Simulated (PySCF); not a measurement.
# One shape, several levels: CH5GaO3 (SMILES O[C](O)(O)[GaH2])

We compute a comparison of 6 runs (HF/STO-3G, HF/6-31G**, HF/def2-SVP, B3LYP/6-31G*, PBE0/def2-SVP, CCSD(T)/3-21G) of CH5GaO3. The job is set up through a Python script.

Program for the calculation: PySCF 2.14.0.

## (1) The structure to begin with

CH5GaO3: 10 atoms, total charge 0, spin state singlet. SMILES: `O[C](O)(O)[GaH2]`. The shape comes from GFN2-xTB, which is rough for such elements, and wasn't checked as a minimum. This is one conformer, not always the lowest.

Bond lengths: O1–C2 1.448 Å, C2–O3 1.424 Å, C2–O4 1.367 Å, C2–Ga5 2.001 Å, O1–H6 0.973 Å, O3–H7 0.964 Å, O4–H8 0.974 Å, Ga5–H9 1.555 Å, Ga5–H10 1.563 Å. Some angles: O1–C2–O3 103.4°, O1–C2–O4 111.6°, O1–C2–Ga5 74.8°, O3–C2–O4 111.6°, O3–C2–Ga5 105.3°, O4–C2–Ga5 139.2°, C2–O1–H6 110.6°, C2–O3–H7 108.2°, C2–O4–H8 111.0°, C2–Ga5–H9 122.0°.

## (2) Energy and forces at HF/STO-3G (run 1)

The input, calc.py:

```python
# O[C](O)(O)[GaH2]
from pyscf import gto, scf

mol = gto.M(
    atom='''
O       -0.975810       0.440050      -0.525780
C       -0.065500      -0.405510       0.218200
O        0.814580      -0.903110      -0.784040
O       -0.727510      -1.418090       0.855310
Ga       0.545000       1.466210       0.575840
H       -1.401070      -0.062160      -1.242710
H        1.495070      -1.432420      -0.351870
H       -1.169600      -2.003130       0.214980
H       -0.389760       2.529120       1.219000
H        1.874590       1.789040      -0.178930
''',
    basis='sto-3g',
    verbose=4,
    max_memory=1860,
    spin=0,
)

mf = scf.RHF(mol)
mf.conv_tol = 1e-10
mf.kernel()
if not mf.converged:
    mf = mf.newton().run(mf.mo_coeff, mf.mo_occ)

e_tot = mf.e_tot
print(f'total energy: {e_tot:.8f} hartree')
grad = mf.nuc_grad_method().kernel()
dip = mf.dip_moment()
pop, q = mf.mulliken_pop()
```

The run is started by

```sh
$ OMP_NUM_THREADS=1 python calc.py
```

What it wrote:

```text
PySCF version 2.14.0

[... 74 lines left out ...]
converged SCF energy = -2162.6698421812
total energy: -2162.66984218 hartree
[... 11 lines left out ...]
Dipole moment(X, Y, Z, Debye): -0.26020, -1.44694, -1.07854
[... 54 lines left out ...]
charge of    9H =     -0.10935
```

It took 6.3 s on 1 thread of Intel Xeon at 2.70GHz, shared host; peak memory 0.12 GiB.

## (3) Energy and gradient at HF/6-31G(d,p) (spherical functions) (run 2)

The input, input.py:

```python
import pyscf.grad
from pyscf import gto

mol = gto.M(
    atom='''
O       -0.975810       0.440050      -0.525780
C       -0.065500      -0.405510       0.218200
O        0.814580      -0.903110      -0.784040
O       -0.727510      -1.418090       0.855310
Ga       0.545000       1.466210       0.575840
H       -1.401070      -0.062160      -1.242710
H        1.495070      -1.432420      -0.351870
H       -1.169600      -2.003130       0.214980
H       -0.389760       2.529120       1.219000
H        1.874590       1.789040      -0.178930
''',
    verbose=4,
    spin=0,
    charge=0,
    max_memory=1860,
    basis='6-31g**',
)

mf = mol.RHF()
mf.conv_tol = 1e-10
mf.kernel()
if not mf.converged:
    mf = mf.newton().run(mf.mo_coeff, mf.mo_occ)

energy = mf.e_tot
print('E(%s) = %.9f' % ('HF', energy))
grad = mf.Gradients().kernel()
mf.analyze()
```

The run is started by

```sh
$ OMP_NUM_THREADS=1 python input.py
```

What it wrote:

```text
PySCF version 2.14.0

[... 88 lines left out ...]
MO #1   energy= -378.826726216088  occ= 2
[... 13 lines left out ...]
MO #15  energy= -1.35960970887298  occ= 2
[... 13 lines left out ...]
MO #29  energy= -0.531961628082596 occ= 2
[... 13 lines left out ...]
MO #43  energy= 0.345946484894413  occ= 0
[... 13 lines left out ...]
MO #57  energy= 1.05202058727808   occ= 0
[... 13 lines left out ...]
MO #71  energy= 1.68189263134291   occ= 0
[... 13 lines left out ...]
MO #85  energy= 2.43550187590503   occ= 0
[... 13 lines left out ...]
MO #99  energy= 2.97927107860884   occ= 0
[... 13 lines left out ...]
MO #113 energy= 3.89695145688655   occ= 0
[... 126 lines left out ...]
Dipole moment(X, Y, Z, Debye): -0.03992, -2.12276, -0.73065
```

Run time: 26 s. Hardware: 1 thread of Intel Xeon at 2.70GHz, shared host; peak memory 0.28 GiB.

Runs 3 to 5 aren't shown in full; the table further down has their settings and results.

## (4) A single-point energy at CCSD(T)/3-21G (run 6)

The input, calc.py:

```python
# O[C](O)(O)[GaH2]
from pyscf import gto, scf, cc

mol = gto.M(
    atom=[
    ('O', (-0.975810, 0.440050, -0.525780)),
    ('C', (-0.065500, -0.405510, 0.218200)),
    ('O', (0.814580, -0.903110, -0.784040)),
    ('O', (-0.727510, -1.418090, 0.855310)),
    ('Ga', (0.545000, 1.466210, 0.575840)),
    ('H', (-1.401070, -0.062160, -1.242710)),
    ('H', (1.495070, -1.432420, -0.351870)),
    ('H', (-1.169600, -2.003130, 0.214980)),
    ('H', (-0.389760, 2.529120, 1.219000)),
    ('H', (1.874590, 1.789040, -0.178930)),
],
    basis='3-21g',
    max_memory=1860,
    spin=0,
    verbose=4,
)

hf = scf.RHF(mol)
hf.conv_tol = 1e-10
hf.kernel()
if not hf.converged:
    hf = hf.newton().run(hf.mo_coeff, hf.mo_occ)

mycc = cc.CCSD(hf, frozen=13)
mycc.kernel()
e_t = mycc.ccsd_t()
e_tot = mycc.e_tot + e_t
print('E = %.10f Eh' % e_tot)
dip = hf.dip_moment()
pop, q = hf.mulliken_pop()
```

The run is started by

```sh
$ OMP_NUM_THREADS=1 python calc.py
```

What it wrote:

```text
PySCF version 2.14.0

[... 66 lines left out ...]
converged SCF energy = -2177.69377891161
[... 12 lines left out ...]
Init t2, MP2 energy = -2178.17495135832  E_corr(MP2) -0.48117244671178
[... 11 lines left out ...]
CCSD converged
[... 3 lines left out ...]
Dipole moment(X, Y, Z, Debye):  0.09232, -2.29879, -0.68071
[... 79 lines left out ...]
charge of    9H =     -0.21896
```

Run time: 11 s. Hardware: 1 thread of Intel Xeon at 2.70GHz, shared host; peak memory 0.23 GiB.

## (5) The series

```csv
run,level,integration grid,task,energy (Eh),dipole moment (D) of the reference,HOMO energy (eV),LUMO energy (eV),wall time
1,HF/STO-3G,–,gradient,-2162.669842,1.82,-7.37,6.13,6.3 s
2,HF/6-31G** (spherical functions),–,gradient,-2188.278159,2.25,-10.30,1.88,26 s
3,HF/def2-SVP,–,gradient,-2188.107532,2.28,-10.41,2.12,24 s
4,B3LYP/6-31G* (spherical functions),5,gradient,-2191.335598,2.54,-6.80,-0.93,75 s
5,PBE0/def2-SVP,5,gradient,-2190.608073,2.50,-7.09,-0.62,75 s
6,CCSD(T)/3-21G,–,energy,-2178.215304,2.40,-10.18,2.06,11 s
```

## (6) Results

| quantity | value |
| --- | --- |
| run 6: total energy | -2178.21530 Eh |
| run 6: dipole moment (Hartree–Fock density) | 2.40 D |
| run 6: HOMO energy (Hartree–Fock orbitals) | -10.18 eV |
| run 6: LUMO energy (Hartree–Fock orbitals) | 2.06 eV |
| run 6: HOMO–LUMO gap (Hartree–Fock orbitals) | 12.24 eV |
| run 6: correlation energy (13 core orbitals frozen) | -521.5 mEh |
| run 6: (T) correction | -12.47 mEh |
| run 6: T1 diagnostic | 0.012 |

In words: Over runs 1, 2, 3, 4, 5 the dipole moment (its size) runs from 1.82 D (HF/STO-3G) to 2.54 D (B3LYP/6-31G*). The two ends differ in method and basis. Over runs 1, 2, 3, 4, 5 the HOMO–LUMO gap runs from 5.87 eV (B3LYP/6-31G*) to 13.50 eV (HF/STO-3G). Totals of different functionals can't be ranked against each other. In run 1 the basis is minimal, so the values are rough. All runs together took 3.6 min, the longest 75 s.
